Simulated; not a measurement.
# FePt2: one candidate structure

Aim: relax FePt2 from this start, cubic Laves (C15) type (Fd-3m, No. 227), and see where it ends.

Program: an electronic-structure code. Level of theory: DFT PBE, scalar-relativistic, plane waves, PAW. These are calculated values, not measurements.

### Step 1. The system as given

Symmetry: Fd-3m, No. 227, cubic system. Conventional cell: a = 6.934 Å, b = 6.934 Å, c = 6.934 Å, α = 90.00°, β = 90.00°, γ = 90.00°. Fe (site symmetry -43m) is surrounded by 12 Pt at 2.87 Å and 4 Fe at 3.00 Å. Pt (site symmetry -3m) is surrounded by 6 Pt at 2.45 Å.

Coordinates:

```
Fe Pt
1.0
     0.00000    3.46675    3.46675
     3.46675    0.00000    3.46675
     3.46675    3.46675    0.00000
Fe Pt
2 4
Cartesian
  0.0000 0.0000 0.0000
  1.7334 1.7334 1.7334
  4.3334 4.3334 4.3334
  4.3334 2.6001 2.6001
  2.6001 2.6001 4.3334
  2.6001 4.3334 2.6001
```

### Step 2. Probe: one point at the start

Input file input.yaml:

```yaml
crystal:
  lattice:
    - [0.0, 3.4667531998, 3.4667531998]
    - [3.4667531998, 0.0, 3.4667531998]
    - [3.4667531998, 3.4667531998, 0.0]
  atoms:
    - { symbol: Fe, position: [0.0, 0.0, 0.0], spin: 4.0 }
    - { symbol: Fe, position: [0.25, 0.25, 0.25], spin: 4.0 }
    - { symbol: Pt, position: [0.625, 0.625, 0.625] }
    - { symbol: Pt, position: [0.125, 0.625, 0.625] }
    - { symbol: Pt, position: [0.625, 0.625, 0.125] }
    - { symbol: Pt, position: [0.625, 0.125, 0.625] }
basis:
  ecutwfc: 420
kpoints:
  mp_grid: { grid: [4, 4, 4] }
hamiltonian:
  xc: pbe
scf:
  occupations: { method: gaussian, width: 0.1 }
  lower_state_search: "off"
output:
  forces: true
  stress: true
  eigenvalues: true
  populations: true
magnetization:
  spin_polarized: true
```

On the command line:

```sh
$ dft run input.yaml --threads 1 --pin off --max-ram 2560MiB --backend cpu --events-out ev --progress --plain --runs-dir out
```

The log of the run (excerpt; [...] marks lines left out):

```text
Warning: RAYON_NUM_THREADS=1 ignored (pool sized by the plan → 1); use --threads N
[...]
Pseudopotentials: kind: paw
Pseudopotential: Fe, paw, valence charge 16, recommended cutoff 420 eV (normal), Fe.paw
Pseudopotential: Pt, paw, valence charge 18, recommended cutoff 420 eV (normal), Pt.paw
Functional definition: PBE
[...]
Crystal: 6 atoms, lattice volume = 83.329 Å³
Basis set: ecut = 420 eV, 1639 PW (Γ), exchange–correlation on 72×72×72 points (8 copies of the dense FFT grid, shifted against one another)
Bands: 68, of which v1, the nominal top of the filled ones, is band 52 counted from 1 (51 counted from 0)
Symmetry: 48 space group operations
Space group: Fd-3m (ITA 227), of the structure as read, at distance tolerance 4.4e-5 Å
Magnetic group: BNS 227.128 (UNI 1630), of the structure as read, at distance tolerance 4.4e-5 Å
k-points: 8 of 64
[...]
Starting moments: Σ|m| = 8 μB on 2 of 6 sites
[...]
SCF iter   1: F=—  HF=-59054.151833 eV  |F-HF|=—  |Δ(HF+E_count)|=         —  Δρ=2.28e-1 (↑6.32e-2 ↓2.28e-1)  dr2=8.10e1  dr2_m=9.30e0  M=4.422 μB ∫|m|=4.617 μB  β_m=0.30  ethr=3.10e-3  ⟨swp⟩=5.8  Hψ=3760  notcnv=0
[...]
spin=Collinear: Kerker preconditioning applied to the charge; magnetization (m = ρ↑ − ρ↓) channel mixes plain (no charge-response kernel on spin).
[...]
SCF converged after 16 iterations
Magnetization: 6.9591 μB (55.4795 up, 48.5205 down)
Absolute magnetization: 7.3784 μB (∫|ρ↑−ρ↓|, with the PAW one-centre terms)
Spin contamination: 0.3701 ħ² per cell (⟨S²⟩ above its minimum at these occupations)
Per-site moments (μB) at R_I (Å): [(3.1562771439381447, 1.1857229592141227), (3.156277143938144, 1.1857229592141227), (0.20700329896361383, 1.011187937214981), (0.20700329896361372, 1.011187937214981), (0.20700329896361436, 1.011187937214981), (0.20700329896361405, 1.011187937214981)]
Free energy (F): -59049.321448 eV
[...]
E sigma→0 (E₀):  -59049.309370 eV
Entropy (-TS):   -0.024156 eV (-4.026 meV/atom)
Fermi energy:    22.659546 eV
[...]
--- Forces (eV/Å), atoms counted from 1 ---
  atom   1  Fe     0.00000000    -0.00000000    -0.00000000
  atom   2  Fe    -0.00000000    -0.00000000    -0.00000000
  atom   3  Pt     0.00000000    -0.00000000    -0.00000000
  atom   4  Pt     0.00000000    -0.00000000    -0.00000000
  atom   5  Pt     0.00000000     0.00000000     0.00000000
  atom   6  Pt     0.00000000    -0.00000000     0.00000000
[...]
--- Stress (GPa, compression-positive) ---
       50.863500      -0.000000       0.000000
        0.000000      50.863500       0.000000
       -0.000000       0.000000      50.863500
  P = ⅓ Tr σ = 50.8635 GPa (508.635 kbar)
--- Band table (eV; the first three rows and the last of 16) ---
[...]
--- Löwdin populations: 6 sites ---
  site symbol       q [e]    m [muB]
     0     Fe     15.4430     3.0947
     1     Fe     15.4430     3.0947
     2     Pt     18.0186     0.2444
     3     Pt     18.0186     0.2444
     4     Pt     18.0186     0.2444
     5     Pt     18.0186     0.2444
  spilling = 0.009997 (of n_electrons = 104.000000)
```

It took 7.8 s on 1 thread of Intel Xeon Platinum 8488C (Sapphire Rapids), shared host; peak memory 0.45 GiB.

Per atom:

| atom | moment in the atom's sphere (μB) | Löwdin electrons |
| --- | --- | --- |
| Fe1 | 3.16 | 15.44 |
| Fe2 | 3.16 | 15.44 |
| Pt3 | 0.21 | 18.02 |
| Pt4 | 0.21 | 18.02 |
| Pt5 | 0.21 | 18.02 |
| Pt6 | 0.21 | 18.02 |

The Löwdin counts miss 1.04 of the 104 electrons, which the atomic orbitals do not span, so they are no charges.

The probe gives pressure 50.9 GPa, largest force 0.00 eV/Å, gap on this mesh none (metal). With stress or forces this large, a rough relaxation on a coarse mesh goes ahead of the careful one.

### Step 3. Coarse relaxation

Input file input.yaml:

```yaml
crystal:
  lattice:
    - [0.0, 3.4667531998, 3.4667531998]
    - [3.4667531998, 0.0, 3.4667531998]
    - [3.4667531998, 3.4667531998, 0.0]
  atoms:
    - { symbol: Fe, position: [0.0, 0.0, 0.0], spin: 3.47 }
    - { symbol: Fe, position: [0.25, 0.25, 0.25], spin: 3.47 }
    - { symbol: Pt, position: [0.625, 0.625, 0.625], spin: 0.23 }
    - { symbol: Pt, position: [0.125, 0.625, 0.625], spin: 0.23 }
    - { symbol: Pt, position: [0.625, 0.625, 0.125], spin: 0.23 }
    - { symbol: Pt, position: [0.625, 0.125, 0.625], spin: 0.23 }
basis:
  ecutwfc: 420
kpoints:
  mp_grid: { grid: [4, 4, 4] }
hamiltonian:
  xc: pbe
scf:
  occupations: { method: gaussian, width: 0.1 }
  lower_state_search: "off"
output:
  forces: true
  stress: true
  eigenvalues: true
  populations: true
magnetization:
  spin_polarized: true
relax:
  adjacent_minimum: "off"
  f_tol: 0.04
  max_steps: 70
  cell: { stress_tol: 0.4 }
```

On the command line:

```sh
$ dft run input.yaml --threads 1 --pin off --max-ram 2560MiB --backend cpu --events-out ev --progress --plain --runs-dir out
```

The log of the run:

```text
Warning: RAYON_NUM_THREADS=1 ignored (pool sized by the plan → 1); use --threads N
Engine: dft, x86_64-unknown-linux-gnu
[... 4 set-up lines as earlier in the session ...]
  parameter kappa = 0.804
  parameter beta = 0.06672455060314922
  exchange = pbe_x(kappa = kappa, mu = beta*pi^2/3)
  correlation = pbe_c(beta = beta)
Crystal: 6 atoms, lattice volume = 83.329 Å³
Basis set: ecut = 420 eV, 1639 PW (Γ), exchange–correlation on 72×72×72 points (8 copies of the dense FFT grid, shifted against one another)
Bands: 68, of which v1, the nominal top of the filled ones, is band 52 counted from 1 (51 counted from 0)
[... 2 set-up lines as earlier in the session ...]
Magnetic group: BNS 227.128 (UNI 1630), of the structure as read, at distance tolerance 4.4e-5 Å
k-points: 8 of 64
Non-local potential: Fe, projectors of the file, l = 0: 3, l = 1: 2, l = 2: 3, l = 3: 1
Non-local potential: Pt, projectors of the file, l = 0: 3, l = 1: 2, l = 2: 2, l = 3: 1
PAW form: soft (Blöchl's): semilocal exchange-correlation on the pseudo side does not see the compensation charge
PAW one-centre angular grid: Fe, 590 points (default); XC on 64 Gauss nodes
PAW one-centre angular grid: Pt, 590 points (default); XC on 64 Gauss nodes
Initial density: superposition of atomic densities (chi_scale 0.1, normalization cell)
Starting moments: Σ|m| = 7.86 μB on 6 of 6 sites
Initial wavefunctions: pseudopotential atomic-orbital guess
Functional: x = pbe(κ = 0.804, μ = 0.2195149727645171), c = pbe(β = 0.06672455060314922)
SCF iter   1: F=—  HF=-59055.130182 eV  |F-HF|=—  |Δ(HF+E_count)|=         —  Δρ=2.44e-1 (↑7.82e-2 ↓2.44e-1)  dr2=1.09e2  dr2_m=8.78e0  M=4.011 μB ∫|m|=4.126 μB  β_m=0.30  ethr=3.10e-3  ⟨swp⟩=5.9  Hψ=3781  notcnv=0
preconditioner: auto → Kerker (q_TF=auto, 2.831 Å⁻¹)  [metal: Δε(μ)=0.015 eV  Ē_g=9.708 eV  σ=0.100 eV  W_gap=0.09  n_scr=26 (ndim 8)  ℏωp=30.4 eV  f_vac=0.000  D(μ)=10.64/eV (n_scr^D=168)]
spin=Collinear: Kerker preconditioning applied to the charge; magnetization (m = ρ↑ − ρ↓) channel mixes plain (no charge-response kernel on spin).
SCF iter   2: F=—  HF=-59053.783431 eV  |F-HF|=—  |Δ(HF+E_count)|=    1.35e0  Δρ=1.58e-1 (↑9.42e-2 ↓1.58e-1)  dr2=4.73e1  dr2_m=1.06e0  M=7.771 μB ∫|m|=7.893 μB  β_m=0.30  ethr=3.10e-3  ⟨swp⟩=3.3  Hψ=2300  notcnv=0  defer=137
preconditioner: auto → Resta (q_TF=auto, 2.831 Å⁻¹)  ε∞=10.1  [insulator: Δε(μ)=0.112 eV  Ē_g=10.075 eV  σ=0.100 eV  W_gap=0.50  n_scr=26 (ndim 8)  ℏωp=30.4 eV  f_vac=0.000  D(μ)=3.33/eV (n_scr^D=26)  ε∞_Penn≈10.1]
spin=Collinear: Resta preconditioning applied to the charge; magnetization (m = ρ↑ − ρ↓) channel mixes plain (no charge-response kernel on spin).
SCF iter   3: F=—  HF=-59049.459453 eV  |F-HF|=—  |Δ(HF+E_count)|=    4.32e0  Δρ=4.51e-2 (↑1.82e-2 ↓4.51e-2)  dr2=1.81e0  dr2_m=2.52e-1  M=6.967 μB ∫|m|=7.173 μB  β_m=0.30  ethr=3.10e-3  ⟨swp⟩=2.9  Hψ=2223  notcnv=0  defer=128
SCF iter   4: F=—  HF=-59049.381985 eV  |F-HF|=—  |Δ(HF+E_count)|=   7.75e-2  Δρ=2.71e-2 (↑2.64e-2 ↓2.71e-2)  dr2=2.59e0  dr2_m=2.01e-2  M=6.340 μB ∫|m|=6.589 μB  β_m=0.30  ethr=1.74e-3  ⟨swp⟩=2.4  Hψ=2065  notcnv=0  defer=128
SCF iter   5: F=—  HF=-59049.428747 eV  |F-HF|=—  |Δ(HF+E_count)|=   4.68e-2  Δρ=5.36e-2 (↑1.01e-2 ↓5.36e-2)  dr2=3.08e0  dr2_m=6.09e-1  M=7.333 μB ∫|m|=7.593 μB  β_m=0.30  ethr=1.74e-3  ⟨swp⟩=2.4  Hψ=1274  notcnv=0  defer=128
SCF iter   6: F=—  HF=-59049.301547 eV  |F-HF|=—  |Δ(HF+E_count)|=   1.27e-1  Δρ=1.72e-2 (↑5.91e-3 ↓1.72e-2)  dr2=1.53e-1  dr2_m=9.87e-2  M=6.978 μB ∫|m|=7.292 μB  β_m=0.30  ethr=1.74e-3  ⟨swp⟩=2.0  Hψ=1375  notcnv=0  defer=128
SCF iter   7: F=—  HF=-59049.307845 eV  |F-HF|=—  |Δ(HF+E_count)|=   6.30e-3  Δρ=1.15e-2 (↑5.44e-3 ↓1.15e-2)  dr2=6.78e-2  dr2_m=5.17e-2  M=6.972 μB ∫|m|=7.307 μB  β_m=0.30  ethr=1.47e-4  ⟨swp⟩=1.5  Hψ=991  notcnv=0  defer=128
Mixer restart at iter 7: flushing history
spin-set hold released at iteration 7 (site moments contracting): the magnetisation degrees of freedom join the quasi-Newton model from the next iteration; the mixer history was flushed
SCF iter   8: F=—  HF=-59049.313233 eV  |F-HF|=—  |Δ(HF+E_count)|=   5.39e-3  Δρ=6.89e-3 (↑6.89e-3 ↓2.53e-3)  dr2=3.90e-2  dr2_m=9.92e-3  M=6.931 μB ∫|m|=7.273 μB  β_m=0.32  ethr=6.52e-5  ⟨swp⟩=2.0  Hψ=1249  notcnv=0  defer=128
SCF iter   9: F=—  HF=-59049.316230 eV  |F-HF|=—  |Δ(HF+E_count)|=   3.00e-3  Δρ=6.57e-3 (↑3.46e-3 ↓6.57e-3)  dr2=2.00e-2  dr2_m=1.84e-2  M=6.965 μB ∫|m|=7.331 μB  β_m=0.12  ethr=3.75e-5  ⟨swp⟩=2.0  Hψ=1278  notcnv=0  defer=128
SCF iter  10: F=—  HF=-59049.317776 eV  |F-HF|=—  |Δ(HF+E_count)|=   1.55e-3  Δρ=3.33e-3 (↑3.33e-3 ↓2.47e-3)  dr2=6.46e-4  dr2_m=6.20e-3  M=6.954 μB ∫|m|=7.329 μB  β_m=0.48  ethr=1.92e-5  ⟨swp⟩=1.3  Hψ=1145  notcnv=0  defer=128
SCF iter  11: F=—  HF=-59049.321418 eV  |F-HF|=—  |Δ(HF+E_count)|=   3.64e-3  Δρ=2.07e-4 (↑2.07e-4 ↓1.27e-4)  dr2=2.89e-5  dr2_m=7.67e-6  M=6.959 μB ∫|m|=7.375 μB  β_m=0.68  ethr=6.21e-7  ⟨swp⟩=2.4  Hψ=1788  notcnv=0  defer=128
SCF iter  12: F=—  HF=-59049.321451 eV  |F-HF|=—  |Δ(HF+E_count)|=   3.25e-5  Δρ=1.49e-4 (↑4.44e-5 ↓1.49e-4)  dr2=4.18e-5  dr2_m=2.46e-6  M=6.960 μB ∫|m|=7.378 μB  β_m=0.73  ethr=2.78e-8  ⟨swp⟩=2.0  Hψ=1729  notcnv=0  defer=128
SCF iter  13: F=—  HF=-59049.321448 eV  |F-HF|=—  |Δ(HF+E_count)|=   2.26e-6  Δρ=3.58e-5 (↑1.89e-5 ↓3.58e-5)  dr2=3.39e-6  dr2_m=7.88e-8  M=6.959 μB ∫|m|=7.378 μB  β_m=0.81  ethr=2.78e-8  ⟨swp⟩=1.1  Hψ=964  notcnv=0  defer=128
SCF iter  14: F=—  HF=-59049.321448 eV  |F-HF|=—  |Δ(HF+E_count)|=   1.31e-7  Δρ=1.61e-5 (↑3.92e-6 ↓1.61e-5)  dr2=2.94e-7  dr2_m=3.53e-8  M=6.959 μB ∫|m|=7.377 μB  β_m=0.91  ethr=3.26e-9  ⟨swp⟩=1.6  Hψ=991  notcnv=0  defer=128
SCF iter  15: F=-59049.321448 eV  HF=-59049.321448 eV  |F-HF|=1.98e-8  |Δ(HF+E_count)|=  9.31e-10  Δρ=3.84e-6 (↑1.97e-6 ↓3.84e-6)  dr2=1.96e-8  dr2_m=1.14e-9  M=6.959 μB ∫|m|=7.377 μB  ethr=9.62e-11  ⟨swp⟩=8.8  Hψ=4298  notcnv=0
SCF 1 converged in 15 iterations: F = -59049.321448 eV  dr2 = 1.96e-8
relax step   1: F+E_penalty+E_count = -59049.32144812 eV  Δ(F+E_penalty+E_count) = +0.000e0 eV  max|allowed force component| = 1.638e-18 eV/Å  Δτ_max = 0.0000 Å  P = +50.863 GPa  Ω = 83.329 Å³  (15 SCF iters, dr2 threshold 1.00e-7 eV, accepted)
[... 21 lines left out ...]
relax step   2: F+E_penalty+E_count = -59051.40367260 eV  Δ(F+E_penalty+E_count) = -2.082e0 eV  max|allowed force component| = 1.484e-17 eV/Å  Δτ_max = 0.0000 Å  P = +6.956 GPa  Ω = 96.120 Å³  energy of the carried Pulay correction = -8.129e-3 eV  (11 SCF iters, dr2 threshold 6.00e-7 eV, accepted)
[... 16 lines left out ...]
relax step   3: F+E_penalty+E_count = -59051.46663796 eV  Δ(F+E_penalty+E_count) = -6.297e-2 eV  max|allowed force component| = 2.506e-17 eV/Å  Δτ_max = 0.0000 Å  P = +1.778 GPa  Ω = 98.513 Å³  energy of the carried Pulay correction = -9.523e-3 eV  (10 SCF iters, dr2 threshold 6.00e-7 eV, accepted)
[... 13 lines left out ...]
relax step   4: F+E_penalty+E_count = -59051.47107404 eV  Δ(F+E_penalty+E_count) = -4.436e-3 eV  max|allowed force component| = 2.236e-17 eV/Å  Δτ_max = 0.0000 Å  P = -0.030 GPa  Ω = 99.430 Å³  energy of the carried Pulay correction = -1.005e-2 eV  (8 SCF iters, dr2 threshold 6.00e-7 eV, accepted)
[... 13 lines left out ...]
relax step   5: F+E_penalty+E_count = -59051.48404540 eV  Δ(F+E_penalty+E_count) = -1.297e-2 eV  max|allowed force component| = 1.619e-17 eV/Å  Δτ_max = 0.0000 Å  P = +0.192 GPa  Ω = 99.430 Å³  stress off target by 1.92e-1 GPa  SCF on the basis re-selected at this cell (its energy is not comparable with the rows above)  (8 SCF iters)
basis re-selected at this cell: Δ(F+E_penalty+E_count) = -1.297e-2 eV, ΔP = +0.222 GPa vs the last step (what re-selecting the basis moved, of the pressure what is left beyond the Pulay correction that the steps carried, after the strain that the cell walked since its last selection, with what the two solves' SCF thresholds leave and, on support functions, any second-order correction that the steps lacked; it is no measure of the basis error at this ecutwfc). This SCF's stress stands 1.92e-1 GPa from its target on what of the cell is left free (relax.cell.stress_tol is 4.00e-1 GPa) and its largest allowed force component is 1.62e-17 eV/Å (relax.f_tol is 4.00e-2 eV/Å): within both
SCF converged after 8 iterations
Magnetization: 7.4308 μB (55.7154 up, 48.2846 down)
Absolute magnetization: 7.8233 μB (∫|ρ↑−ρ↓|, with the PAW one-centre terms)
Spin contamination: 0.4236 ħ² per cell (⟨S²⟩ above its minimum at these occupations)
Per-site moments (μB) at R_I (Å): [(3.389499895277293, 1.2576379862115643), (3.389499895277291, 1.2576379862115645), (0.2058298228522932, 1.0725172783053314), (0.20582982285229348, 1.0725172783053314), (0.20582982285229315, 1.0725172783053314), (0.20582982285229315, 1.0725172783053314)]
Free energy (F): -59051.484045 eV
Harris-Foulkes:  -59051.484045 eV  (|F-HF|=4.37e-11)
Internal energy: -59051.442969 eV  (E = F + TS)
E sigma→0 (E₀):  -59051.463507 eV
Entropy (-TS):   -0.041076 eV (-6.846 meV/atom)
Fermi energy:    18.094553 eV
--- Per-component energies (eV) ---
  E_band       = -1350.945493
  E_kinetic    = 3232.088844
  E_local      = -11849.068760  (includes V_loc(G=0)·N_el)
  E_nonlocal   = 1254.305587
  E_hartree    = 4642.044576
  E_xc         = -1275.889926
  E_vxc        = -1505.312043  (∫ρ·V_xc dr)
  E_paw        = -40558.066507  (= ΣΔE_a)
  E_vpaw       = -1767.051106  (= ΣTr[D̂ρ^β])
  E_aug_tail   = 0.002496  (compensation charges beyond the density's cutoff)
  E_ewald      = -14496.859280
  E_smearing   = -0.041076  (= −TS)
  E_closure    = 0.000000  (closes the sum)
  Σ components = -59051.484045   (vs F -59051.484045, Δ=0.00e0)
--- Forces (eV/Å), atoms counted from 1 ---
  atom   1  Fe     0.00000000     0.00000000     0.00000000
  atom   2  Fe    -0.00000000    -0.00000000    -0.00000000
  atom   3  Pt     0.00000000    -0.00000000     0.00000000
  atom   4  Pt     0.00000000     0.00000000    -0.00000000
  atom   5  Pt     0.00000000    -0.00000000    -0.00000000
  atom   6  Pt     0.00000000    -0.00000000    -0.00000000
  max |Σ_I F_I| component: 2.31e-18 eV/Å
--- Stress (GPa, compression-positive) ---
        0.192433       0.000000       0.000000
        0.000000       0.192433      -0.000000
        0.000000       0.000000       0.192433
  P = ⅓ Tr σ = 0.1924 GPa (1.924 kbar)
--- Band table (eV; the first three rows and the last of 16) ---
  k-point 0 ↑: bands = ["-80.4182", "-80.3620", "-80.3620", "-80.3620", "-71.3770", "-71.3754", "-37.4152", "-37.4152", "-37.4152", "-37.4078", "-37.4078", "-37.4078", "-35.3544", "-34.8426", "-34.8426", "-34.8426", "-34.6242", "-34.6242", "-34.4203", "-34.4203", "-34.4203", "-34.3569", "-34.3569", "-34.3569", "8.4301", "10.7303", "11.6173", "11.6173", "11.6173", "12.8850", "12.8850", "13.0507", "13.0507", "13.0507", "14.5186", "14.5186", "14.9083", "14.9083", "14.9083", "14.9251", "14.9251", "14.9251", "15.0797", "15.0797", "16.7085", "16.7085", "16.7085", "16.9442", "16.9442", "16.9442", "17.1973", "17.1973", "18.8216", "19.3105", "19.3105", "19.3105", "19.8144", "19.8144", "19.8144", "22.5834", "22.7583", "23.5833", "23.5833", "24.1605", "24.1605", "24.1605", "26.5976", "26.5976"]
[... 3 lines left out ...]
--- Relaxed structure (4 steps of the walk, 4 accepted, 1 SCFs on fresh bases) ---
  F+E_penalty+E_count = -59051.48404540 eV   max|allowed force component| = 1.619e-17 eV/Å   (the final SCF, on the basis selected at the relaxed cell)
  cell:  # Å, volume = 99.4297 Å³
    - [-6.369216127095737e-35, 3.677014499051828, 3.677014499051828]
    - [3.677014499051828, 1.7451649321265022e-33, 3.677014499051828]
    - [3.677014499051828, 3.677014499051828, 1.2483661480594197e-33]
  atoms:
    - { symbol: Fe, position: [1.6365426664480727e-33, -1.398315091194461e-33, -1.339228383384848e-33] }
    - { symbol: Fe, position: [0.25, 0.25, 0.25] }
    - { symbol: Pt, position: [0.625, 0.625, 0.625] }
    - { symbol: Pt, position: [0.125, 0.625, 0.625] }
    - { symbol: Pt, position: [0.625, 0.625, 0.125] }
    - { symbol: Pt, position: [0.625, 0.125, 0.625] }
--- Löwdin populations: 6 sites ---
  site symbol       q [e]    m [muB]
     0     Fe     15.3377     3.3308
     1     Fe     15.3377     3.3308
     2     Pt     18.0775     0.2388
     3     Pt     18.0775     0.2388
     4     Pt     18.0775     0.2388
     5     Pt     18.0775     0.2388
  spilling = 0.009755 (of n_electrons = 104.000000)
```

Run time: 32 s. Hardware: 1 thread of Intel Xeon Platinum 8488C (Sapphire Rapids), shared host; peak memory 0.48 GiB.

Relaxation path:

```csv
step,E - E(step 1) (eV/cell),largest force component (eV/Å),pressure (GPa),volume (Å³)
1,0.0000,0.0000,50.86,83.33
2,-2.0822,0.0000,6.96,96.12
3,-2.1452,0.0000,1.78,98.51
4,-2.1496,0.0000,-0.03,99.43
5,-2.1626,0.0000,0.19,99.43
```

Step 1 is the start. Step 5 repeats the geometry before it on a plane-wave basis chosen anew for that cell, so its energy need not be comparable with the rows above.

Lengths and angles in the start's conventional setting:

|  | before | after | change |
| --- | --- | --- | --- |
| a (Å) | 6.934 | 7.354 | +6.1 % |
| b (Å) | 6.934 | 7.354 | +6.1 % |
| c (Å) | 6.934 | 7.354 | +6.1 % |
| volume (Å³/atom) | 13.89 | 16.57 | +19.3 % |
| shortest distance (Å) | 2.451 | 2.600 | +6.1 % |
| space group (0.01 Å) | Fd-3m | Fd-3m | same |

Forces and stress were held to the start's 48 operations: a distortion of lower symmetry was not tested.

Per atom:

| atom | moment in the atom's sphere (μB) | Löwdin electrons |
| --- | --- | --- |
| Fe1 | 3.39 | 15.34 |
| Fe2 | 3.39 | 15.34 |
| Pt3 | 0.21 | 18.08 |
| Pt4 | 0.21 | 18.08 |
| Pt5 | 0.21 | 18.08 |
| Pt6 | 0.21 | 18.08 |

The Löwdin counts miss 1.01 of the 104 electrons, which the atomic orbitals do not span, so they are no charges.

(Part 1 of 2 ends here.)
